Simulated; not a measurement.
# HfTiB4: a trial structure relaxed, part 3 of 3

Where does HfTiB4 go from the start given, zircon type (I4_1/amd, No. 141)?

DFT PBE, scalar-relativistic, plane waves, PAW. Earlier steps stand in the parts before.

### 4 Relaxing cell and atoms

input.yaml reads:

```yaml
crystal:
  lattice:
    - [-3.9548958246, 3.9548958246, 3.1860312128]
    - [3.9548958246, -3.9548958246, 3.1860312128]
    - [3.9548958246, 3.9548958246, -3.1860312128]
  atoms:
    - { symbol: Hf, position: [0.25, 0.75, 0.5] }
    - { symbol: Hf, position: [0.5, 0.5, 0.0] }
    - { symbol: Ti, position: [0.75, 0.25, 0.5] }
    - { symbol: Ti, position: [0.0, 0.0, 0.0] }
    - { symbol: B, position: [0.0293721983, 0.2403098185, 0.7890623797] }
    - { symbol: B, position: [0.9903098185, 0.7012474388, 0.7109376203] }
    - { symbol: B, position: [0.4512474388, 0.2403098185, 0.2109376203] }
    - { symbol: B, position: [0.9903098185, 0.2793721983, 0.2890623797] }
    - { symbol: B, position: [0.7206278017, 0.0096901815, 0.7109376203] }
    - { symbol: B, position: [0.7596901815, 0.9706278017, 0.2109376203] }
    - { symbol: B, position: [0.2987525612, 0.0096901815, 0.2890623797] }
    - { symbol: B, position: [0.7596901815, 0.5487525612, 0.7890623797] }
basis:
  ecutwfc: 420
kpoints:
  mp_grid: { grid: [8, 8, 8] }
hamiltonian:
  xc: pbe
scf:
  occupations: { method: gaussian, width: 0.1 }
output:
  forces: true
  stress: true
  eigenvalues: true
relax:
  adjacent_minimum: "off"
  f_tol: 0.01
  max_steps: 80
  cell: { stress_tol: 0.05 }
```

On the command line:

```sh
$ dft run input.yaml --threads 1 --pin off --max-ram 2560MiB --backend cpu --events-out ev --progress --plain --runs-dir out
```

The log of the run:

```text
Warning: RAYON_NUM_THREADS=1 ignored (pool sized by the plan → 1); use --threads N
Engine: dft, x86_64-unknown-linux-gnu
Pseudopotentials: kind: paw
Pseudopotential: Hf, paw, valence charge 26, recommended cutoff 420 eV (normal), Hf.paw
Pseudopotential: Ti, paw, valence charge 12, recommended cutoff 420 eV (normal), Ti.paw
Pseudopotential: B, paw, valence charge 3, recommended cutoff 420 eV (normal), B.paw
Functional definition: PBE
  parameter kappa = 0.804
  parameter beta = 0.06672455060314922
  exchange = pbe_x(kappa = kappa, mu = beta*pi^2/3)
  correlation = pbe_c(beta = beta)
Crystal: 12 atoms, lattice volume = 199.333 Å³
Basis set: ecut = 420 eV, 3919 PW (Γ), exchange–correlation on 90×90×90 points (8 copies of the dense FFT grid, shifted against one another)
Bands: 62, of which v1, the nominal top of the filled ones, is band 50 counted from 1 (49 counted from 0)
Symmetry: 16 space group operations
Space group: I41/amd (ITA 141), of the structure as read, at distance tolerance 5.8e-5 Å
k-points: 59 of 512
Non-local potential: Hf, projectors of the file, l = 0: 3, l = 1: 2, l = 2: 2, l = 3: 3
Non-local potential: Ti, projectors of the file, l = 0: 3, l = 1: 2, l = 2: 3, l = 3: 1
Non-local potential: B, projectors of the file, l = 0: 2, l = 1: 2, l = 2: 1
PAW form: soft (Blöchl's): semilocal exchange-correlation on the pseudo side does not see the compensation charge
PAW one-centre angular grid: Hf, 590 points (default); XC on 64 Gauss nodes
PAW one-centre angular grid: Ti, 590 points (default); XC on 64 Gauss nodes
PAW one-centre angular grid: B, 110 points (default); XC on 64 Gauss nodes
Initial density: superposition of atomic densities (neutral atoms: chi_scale 0, normalization atom), corrected by the library's trained network
Initial wavefunctions: pseudopotential atomic-orbital guess
Functional: x = pbe(κ = 0.804, μ = 0.2195149727645171), c = pbe(β = 0.06672455060314922)
SCF iter   1: F=—  HF=-37679.708283 eV  |F-HF|=—  |Δ(HF+E_count)|=         —  Δρ=7.59e-3  dr2=1.65e-1  ethr=1.77e-3  ⟨swp⟩=5.9  Hψ=13067  notcnv=0
preconditioner: auto → LDOS  [metal: Δε(μ)=0.003 eV  Ē_g=8.646 eV  σ=0.100 eV  W_gap=0.01  n_scr=46 (ndim 8)  ℏωp=21.7 eV  f_vac=0.022  D(μ)=9.78/eV (n_scr^D=70)  β→1.0]
SCF iter   2: F=—  HF=-37679.689159 eV  |F-HF|=—  |Δ(HF+E_count)|=   1.91e-2  Δρ=2.26e-3  dr2=9.10e-3  ethr=1.65e-4  ⟨swp⟩=2.0  Hψ=5259  notcnv=0  defer=2
SCF iter   3: F=—  HF=-37679.689084 eV  |F-HF|=—  |Δ(HF+E_count)|=   7.54e-5  Δρ=8.31e-4  dr2=3.04e-3  ethr=9.10e-6  ⟨swp⟩=2.1  Hψ=6177  notcnv=0  defer=2
SCF iter   4: F=—  HF=-37679.688319 eV  |F-HF|=—  |Δ(HF+E_count)|=   7.65e-4  Δρ=3.86e-4  dr2=3.01e-4  ethr=3.04e-6  ⟨swp⟩=2.0  Hψ=6413  notcnv=0  defer=2
SCF iter   5: F=—  HF=-37679.688131 eV  |F-HF|=—  |Δ(HF+E_count)|=   1.87e-4  Δρ=1.56e-4  dr2=7.21e-5  ethr=3.01e-7  ⟨swp⟩=2.0  Hψ=6391  notcnv=0  defer=2
SCF iter   6: F=—  HF=-37679.688080 eV  |F-HF|=—  |Δ(HF+E_count)|=   5.10e-5  Δρ=3.66e-5  dr2=3.03e-6  ethr=7.21e-8  ⟨swp⟩=2.0  Hψ=4136  notcnv=0  defer=2
SCF iter   7: F=—  HF=-37679.688081 eV  |F-HF|=—  |Δ(HF+E_count)|=   7.48e-7  Δρ=8.81e-6  dr2=1.91e-7  ethr=3.03e-9  ⟨swp⟩=2.0  Hψ=4448  notcnv=0  defer=2
SCF iter   8: F=-37679.688081 eV  HF=-37679.688081 eV  |F-HF|=2.44e-9  |Δ(HF+E_count)|=   1.85e-8  Δρ=1.62e-6  dr2=6.94e-9  ethr=1.00e-10  ⟨swp⟩=9.1  Hψ=13293  notcnv=0
SCF 1 converged in 8 iterations: F = -37679.688081 eV  dr2 = 6.94e-9
relax step   1: F+E_penalty+E_count = -37679.68808119 eV  Δ(F+E_penalty+E_count) = +0.000e0 eV  max|allowed force component| = 1.036e-2 eV/Å  Δτ_max = 0.0000 Å  P = -0.014 GPa  Ω = 199.333 Å³  (8 SCF iters, dr2 threshold 1.00e-7 eV, accepted)
Crystal: 12 atoms, lattice volume = 199.344 Å³
Initial density: handed on by an earlier stage of this run
Initial wavefunctions: those handed on with the density
iter 1 solved again at ethr=2.18e-8 eV; its pass at ethr=3.10e-3 eV (dr2=2.18e-5 eV) is discarded
SCF iter   1: F=—  HF=-37679.688191 eV  |F-HF|=—  |Δ(HF+E_count)|=         —  Δρ=1.00e-4  dr2=2.16e-5  ethr=2.18e-8  ⟨swp⟩=2.0  Hψ=13505  notcnv=0
preconditioner: auto → LDOS  [metal: Δε(μ)=0.006 eV  Ē_g=8.566 eV  σ=0.100 eV  W_gap=0.03  n_scr=46 (ndim 8)  ℏωp=21.7 eV  f_vac=0.024  D(μ)=10.02/eV (n_scr^D=78)  β→1.0]
SCF iter   2: F=—  HF=-37679.688182 eV  |F-HF|=—  |Δ(HF+E_count)|=   8.87e-6  Δρ=4.62e-5  dr2=3.89e-6  ethr=2.16e-8  ⟨swp⟩=2.0  Hψ=4924  notcnv=0
SCF iter   3: F=—  HF=-37679.688140 eV  |F-HF|=—  |Δ(HF+E_count)|=   4.25e-5  Δρ=7.25e-6  dr2=1.03e-7  ethr=3.89e-9  ⟨swp⟩=2.0  Hψ=6131  notcnv=0
SCF iter   4: F=—  HF=-37679.688140 eV  |F-HF|=—  |Δ(HF+E_count)|=   2.17e-8  Δρ=2.76e-6  dr2=1.72e-8  ethr=7.77e-12  ⟨swp⟩=4.5  Hψ=13147  notcnv=0
SCF iter   5: F=-37679.688140 eV  HF=-37679.688140 eV  |F-HF|=3.94e-9  |Δ(HF+E_count)|=   8.05e-9  Δρ=1.19e-6  dr2=2.48e-9  ethr=7.77e-12  ⟨swp⟩=4.0  Hψ=12007  notcnv=0
SCF 2 converged in 5 iterations: F = -37679.688140 eV  dr2 = 2.48e-9
relax step   2: F+E_penalty+E_count = -37679.68813964 eV  Δ(F+E_penalty+E_count) = -5.845e-5 eV  max|allowed force component| = 6.544e-3 eV/Å  Δτ_max = 0.0009 Å  P = -0.001 GPa  Ω = 199.344 Å³  energy of the carried Pulay correction = -6.396e-6 eV  (5 SCF iters, dr2 threshold 7.77e-9 eV, accepted)
Initial wavefunctions: pseudopotential atomic-orbital guess (no wavefunctions were taken with the density)
iter 1 solved again at ethr=1.90e-8 eV; its pass at ethr=3.10e-3 eV (dr2=1.90e-5 eV) is discarded
SCF iter   1: F=—  HF=-37679.688198 eV  |F-HF|=—  |Δ(HF+E_count)|=         —  Δρ=1.28e-6  dr2=2.64e-9  ethr=1.90e-8  ⟨swp⟩=3.9  Hψ=23385  notcnv=0
preconditioner: auto → LDOS  [metal: Δε(μ)=0.006 eV  Ē_g=8.566 eV  σ=0.100 eV  W_gap=0.03  n_scr=46 (ndim 8)  ℏωp=21.7 eV  f_vac=0.024  D(μ)=10.03/eV (n_scr^D=78)  β→1.0]
SCF iter   2: F=—  HF=-37679.688151 eV  |F-HF|=—  |Δ(HF+E_count)|=   4.64e-5  Δρ=1.44e-6  dr2=4.40e-9  ethr=2.64e-12  ⟨swp⟩=3.0  Hψ=7933  notcnv=0
SCF iter   3: F=—  HF=-37679.688151 eV  |F-HF|=—  |Δ(HF+E_count)|=   4.91e-9  Δρ=1.98e-7  dr2=1.22e-10  ethr=2.64e-12  ⟨swp⟩=2.0  Hψ=6630  notcnv=0
SCF iter   4: F=-37679.688151 eV  HF=-37679.688151 eV  |F-HF|=2.18e-11  |Δ(HF+E_count)|=  7.28e-12  Δρ=9.30e-8  dr2=1.43e-11  ethr=1.00e-12  ⟨swp⟩=6.0  Hψ=13201  notcnv=0
SCF 3 converged in 4 iterations: F = -37679.688151 eV  dr2 = 1.43e-11
relax step   3: F+E_penalty+E_count = -37679.68815142 eV  Δ(F+E_penalty+E_count) = -1.178e-5 eV  max|allowed force component| = 6.525e-3 eV/Å  Δτ_max = 0.0000 Å  P = -0.001 GPa  Ω = 199.344 Å³  stress off target by 1.55e-2 GPa  SCF on the basis re-selected at this cell (its energy is not comparable with the rows above)  (4 SCF iters)
basis re-selected at this cell: Δ(F+E_penalty+E_count) = -1.178e-5 eV, ΔP = +0.000 GPa vs the last step (what re-selecting the basis moved, of the pressure what is left beyond the Pulay correction that the steps carried, after the strain that the cell walked since its last selection, with what the two solves' SCF thresholds leave and, on support functions, any second-order correction that the steps lacked; it is no measure of the basis error at this ecutwfc). This SCF's stress stands 1.55e-2 GPa from its target on what of the cell is left free (relax.cell.stress_tol is 5.00e-2 GPa) and its largest allowed force component is 6.52e-3 eV/Å (relax.f_tol is 1.00e-2 eV/Å): within both
SCF converged after 4 iterations
Free energy (F): -37679.688151 eV
Harris-Foulkes:  -37679.688151 eV  (|F-HF|=2.18e-11)
Internal energy: -37679.638013 eV  (E = F + TS)
E sigma→0 (E₀):  -37679.663082 eV
Entropy (-TS):   -0.050138 eV (-4.178 meV/atom)
Fermi energy:    7.492120 eV
--- Per-component energies (eV) ---
  E_band       = -916.278321
  E_kinetic    = 1744.449619
  E_local      = -17325.719727  (includes V_loc(G=0)·N_el)
  E_nonlocal   = -2370.705292
  E_hartree    = 7805.766191
  E_xc         = -1037.109631
  E_vxc        = -1060.899915  (∫ρ·V_xc dr)
  E_paw        = -16577.656332  (= ΣΔE_a)
  E_vpaw       = 2485.064536  (= ΣTr[D̂ρ^β])
  E_aug_tail   = 0.000236  (compensation charges beyond the density's cutoff)
  E_ewald      = -9918.663076
  E_smearing   = -0.050138  (= −TS)
  E_closure    = -0.000000  (closes the sum)
  Σ components = -37679.688151   (vs F -37679.688151, Δ=0.00e0)
--- Forces (eV/Å), atoms counted from 1 ---
  atom   1  Hf     0.00000000    -0.00000000     0.00000000
  atom   2  Hf    -0.00000000    -0.00000000     0.00000000
  atom   3  Ti     0.00000000     0.00000000     0.00000000
  atom   4  Ti     0.00000000     0.00000000     0.00000000
  atom   5  B      0.00000000     0.00337844    -0.00652472
  atom   6  B     -0.00337844    -0.00000000    -0.00652472
  atom   7  B      0.00000000    -0.00337844    -0.00652472
  atom   8  B      0.00337844    -0.00000000    -0.00652472
  atom   9  B      0.00000000    -0.00337844     0.00652472
  atom  10  B     -0.00337844     0.00000000     0.00652472
  atom  11  B      0.00000000     0.00337844     0.00652472
  atom  12  B      0.00337844    -0.00000000     0.00652472
  max |Σ_I F_I| component: 1.95e-17 eV/Å
--- Stress (GPa, compression-positive) ---
        0.006762       0.000000      -0.000000
        0.000000       0.006762      -0.000000
       -0.000000      -0.000000      -0.015492
  P = ⅓ Tr σ = -0.0007 GPa (-0.007 kbar)
--- Band table (eV; the first three rows and the last of 59) ---
  k-point 0: bands = ["-54.0957", "-54.0953", "-48.4690", "-48.4687", "-24.8178", "-24.8151", "-24.7538", "-24.7538", "-24.7463", "-24.7463", "-22.8711", "-22.8711", "-22.8606", "-22.8606", "-22.5061", "-22.5042", "-4.1691", "-4.1691", "-4.1688", "-4.1688", "-4.0510", "-4.0505", "-4.0450", "-4.0428", "-3.9968", "-3.9968", "-3.9965", "-3.9965", "-3.9821", "-3.9811", "-1.6491", "0.1619", "0.1619", "0.4080", "3.1941", "3.9631", "3.9631", "4.1081", "4.1751", "4.4767", "4.4831", "6.2512", "6.4917", "6.4917", "6.6878", "6.6878", "6.8271", "7.1587", "7.1587", "7.2018", "7.5725", "8.7510", "8.7510", "9.2102", "9.2445", "9.7103", "9.9351", "9.9873", "10.1841", "10.1841", "10.9027", "10.9027"]
  k-point 1: bands = ["-54.0957", "-54.0953", "-48.4690", "-48.4687", "-24.8177", "-24.8152", "-24.7535", "-24.7535", "-24.7466", "-24.7466", "-22.8707", "-22.8707", "-22.8610", "-22.8610", "-22.5060", "-22.5043", "-4.1691", "-4.1691", "-4.1688", "-4.1688", "-4.0510", "-4.0505", "-4.0448", "-4.0428", "-3.9968", "-3.9968", "-3.9965", "-3.9965", "-3.9821", "-3.9812", "-1.5977", "0.0577", "0.1703", "0.3975", "3.2238", "3.6979", "3.9808", "4.1135", "4.4601", "4.5110", "4.6107", "6.2576", "6.3122", "6.4481", "6.6820", "6.7575", "6.8670", "7.1072", "7.1876", "7.2693", "7.5035", "8.4533", "8.8332", "9.3568", "9.3729", "9.6359", "9.8125", "9.9306", "10.2397", "10.2423", "10.8514", "10.8567"]
  k-point 2: bands = ["-54.0956", "-54.0953", "-48.4689", "-48.4687", "-24.8175", "-24.8155", "-24.7527", "-24.7526", "-24.7474", "-24.7474", "-22.8696", "-22.8696", "-22.8622", "-22.8621", "-22.5058", "-22.5045", "-4.1691", "-4.1691", "-4.1689", "-4.1688", "-4.0510", "-4.0506", "-4.0445", "-4.0430", "-3.9967", "-3.9967", "-3.9965", "-3.9965", "-3.9820", "-3.9813", "-1.4471", "-0.2090", "0.1946", "0.3682", "3.2590", "3.4433", "4.0257", "4.1247", "4.4777", "4.9472", "4.9851", "5.9670", "6.2814", "6.3862", "6.6690", "6.7920", "6.8924", "7.0859", "7.2513", "7.2743", "7.3819", "7.9584", "9.0129", "9.4571", "9.4703", "9.5533", "9.6841", "9.9826", "10.2634", "10.3349", "10.7284", "10.7643"]
  k-point 58: bands = ["-54.0955", "-54.0955", "-48.4688", "-48.4688", "-24.8165", "-24.8165", "-24.7547", "-24.7547", "-24.7455", "-24.7455", "-22.8723", "-22.8723", "-22.8595", "-22.8595", "-22.5052", "-22.5052", "-4.1698", "-4.1698", "-4.1680", "-4.1680", "-4.0509", "-4.0509", "-4.0434", "-4.0434", "-3.9968", "-3.9968", "-3.9964", "-3.9964", "-3.9817", "-3.9817", "-0.6831", "-0.6831", "0.0071", "0.0071", "3.0911", "3.0911", "4.3646", "4.3646", "5.0178", "5.0178", "5.4888", "5.4888", "6.5361", "6.5361", "6.5865", "6.5865", "6.9003", "6.9003", "7.2784", "7.2784", "7.2841", "7.2841", "8.9220", "8.9220", "9.7416", "9.7416", "10.1835", "10.1835", "10.3382", "10.3382", "11.3517", "11.3517"]
--- Relaxed structure (2 steps of the walk, 2 accepted, 1 SCFs on fresh bases) ---
  F+E_penalty+E_count = -37679.68815142 eV   max|allowed force component| = 6.525e-3 eV/Å   (the final SCF, on the basis selected at the relaxed cell)
  cell:  # Å, volume = 199.3441 Å³
    - [-3.9548351691870978, 3.9548351691870978, 3.1862993256118934]
    - [3.9548351691870978, -3.9548351691870978, 3.1862993256118934]
    - [3.9548351691870978, 3.9548351691870978, -3.1862993256118934]
  atoms:
    - { symbol: Hf, position: [0.24999999999999997, 0.75, 0.49999999999999994] }
    - { symbol: Hf, position: [0.5, 0.5, -2.8023785323603334e-35] }
    - { symbol: Ti, position: [0.75, 0.24999999999999997, 0.49999999999999994] }
    - { symbol: Ti, position: [-3.269124071956838e-21, -9.846092567127102e-22, -5.078135595552282e-36] }
    - { symbol: B, position: [0.029398908395676215, 0.24023962413401967, 0.7891592842616566] }
    - { symbol: B, position: [0.9902396241340197, 0.7010803398723631, 0.7108407157383434] }
    - { symbol: B, position: [0.4510803398723632, 0.24023962413401978, 0.21084071573834337] }
    - { symbol: B, position: [0.9902396241340197, 0.2793989083956762, 0.2891592842616566] }
    - { symbol: B, position: [0.7206010916043235, 0.00976037586598022, 0.7108407157383432] }
    - { symbol: B, position: [0.7597603758659804, 0.9706010916043238, 0.21084071573834337] }
    - { symbol: B, position: [0.2989196601276369, 0.009760375865980251, 0.2891592842616567] }
    - { symbol: B, position: [0.7597603758659803, 0.5489196601276369, 0.7891592842616566] }
```

It took 2.9 min on 1 thread of Intel Xeon at 2.70GHz, shared host; peak memory 0.86 GiB.

Step by step:

```
step  E - E(step 1) (eV/cell)  largest force component (eV/Å)  pressure (GPa)  volume (Å³)
   1                   0.0000                          0.0104           -0.01       199.33
   2                  -0.0001                          0.0065            0.00       199.34
   3                  -0.0001                          0.0065            0.00       199.34
```

Step 1 is the start. Step 3 repeats the geometry before it on a plane-wave basis chosen anew for that cell, so its energy need not be comparable with the rows above.

Lengths and angles in the start's conventional setting:

|  | before | after | change |
| --- | --- | --- | --- |
| a (Å) | 7.910 | 7.910 | 0.0 % |
| b (Å) | 7.910 | 7.910 | 0.0 % |
| c (Å) | 6.372 | 6.373 | 0.0 % |
| volume (Å³/atom) | 16.61 | 16.61 | 0.0 % |
| shortest distance (Å) | 1.594 | 1.594 | 0.0 % |
| space group (0.01 Å) | I4_1/amd | I4_1/amd | same |

Forces and stress were held to the start's 16 operations: a distortion of lower symmetry was not tested.

### 5 Results

The summary covers parts 1 to 3. Changes of volume or cell count from the first structure of part 1.

Formation energies count from the elements, computed with the same settings in runs not shown here.

| quantity | value |
| --- | --- |
| cell (conventional) | a = 7.910 Å, b = 7.910 Å, c = 6.373 Å, α = 90.00°, β = 90.00°, γ = 90.00° |
| space group | I4_1/amd (No. 141) |
| volume | 16.61 Å³/atom |
| gap on the mesh | none (metal) |
| formation energy from the elements | +0.809 eV/atom |

**Reading.** The space group stayed I4_1/amd, and from the first guess the volume went from 9.83 to 16.61 Å³/atom. The formation energy of +0.81 eV/atom is positive, so the elements lie lower than this structure; another structure of the compound can lie lower. Spin-orbit coupling is left out for Hf. Where forces pass 15 eV/Å atoms stand far too close, the PAW spheres overlap strongly and those numbers are rough.
